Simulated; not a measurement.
A first try at vertical energies of changing the electron count of Cl2Ge2H4, SMILES [Cl][GeH2][GeH2][Cl], using the program's Python interface.

`cl2ge2h4.py`
```python
"""Vertical ionisation energy and electron affinity of Cl2Ge2H4."""

import dft as az


def energy_of(molecule, charge=0, unpaired=0):
    calc = molecule.calculation().basis(gaussian="def2-SVPD").functional("CAM-B3LYP")
    if charge:
        calc = calc.charge(charge)
    if unpaired:
        calc = calc.spin("collinear", total=unpaired)
    return calc.run(threads=1, pin="off").report["free_energy"]

system = (
    az.Crystal.molecule()
    .atom("Cl", (-1.1744, 2.0068, -1.5373))
    .atom("Ge", (0.3098, 1.1186, -0.2451))
    .atom("Ge", (-0.3329, -1.1293, 0.2828))
    .atom("Cl", (1.1823, -1.9942, 1.5894))
    .atom("H", (1.6368, 1.138, -0.9937))
    .atom("H", (0.3739, 1.9596, 1.0542))
    .atom("H", (-1.7023, -1.1391, 0.975))
    .atom("H", (-0.4083, -1.9259, -1.0253))
)

# total-energy differences at one geometry
parent = energy_of(system, 0, 0)
cation = energy_of(system, 1, 1)
print(f"E(N)   = {parent:.5f} eV")
print(f"E(N-1) = {cation:.5f} eV  (1 unpaired)")
print(f"vertical ionisation energy {cation - parent:.3f} eV")
anion = energy_of(system, -1, 1)
print(f"E(N+1) = {anion:.5f} eV  (1 unpaired)")
print(f"vertical electron affinity {parent - anion:.3f} eV" + ("" if anion < parent else " (unbound in this basis)"))
print(f"fundamental gap IP - EA = {cation + anion - 2 * parent:.3f} eV")
```

Running `python cl2ge2h4.py` prints:
```text
Traceback (most recent call last):
  File "cl2ge2h4.py", line 27, in <module>
    parent = energy_of(system, 0, 0)
  File "cl2ge2h4.py", line 12, in energy_of
    return calc.run(threads=1, pin="off").report["free_energy"]
           ~~~~~~~~~~~~~~~~~~~~~~~~~~~~~~~~~~~~~^^^^^^^^^^^^^^^
KeyError: 'free_energy'
```

Find the fault and give the corrected script.

The fault: the report has no such key (the free energy stands under free_energy_ev). The correction:

```diff
--- before
+++ after
@@ -11,3 +11,3 @@
         calc = calc.spin("collinear", total=unpaired)
-    return calc.run(threads=1, pin="off").report["free_energy"]
+    return calc.run(threads=1, pin="off").report["free_energy_ev"]
```

The mended script runs so:

```console
$ python cl2ge2h4.py
E(N)   = -138134.81401 eV
E(N-1) = -138124.52893 eV  (1 unpaired)
vertical ionisation energy 10.285 eV
E(N+1) = -138134.74721 eV  (1 unpaired)
vertical electron affinity -0.067 eV (unbound in this basis)
fundamental gap IP - EA = 10.352 eV
```

Total energies depend on the basis set; only differences at equal settings carry meaning. The geometry is a force-field or estimated start, not a minimum of this method, and the basis set is short of its limit. All parts are taken at fixed geometry, without zero-point energy. At an unrelaxed start these energies can be a whole eV from those at the minimum, and a small affinity can change sign. A negative electron affinity means that the anion is unbound here; its size hangs on the basis and tends to about zero as the basis grows, and so does its part in any gap built on it. Timing: 100 s on 1 thread of Arm Neoverse V2, on a shared host, peak memory 1 GiB.

(Lines on the test bed's own set-up are left out of the output.)
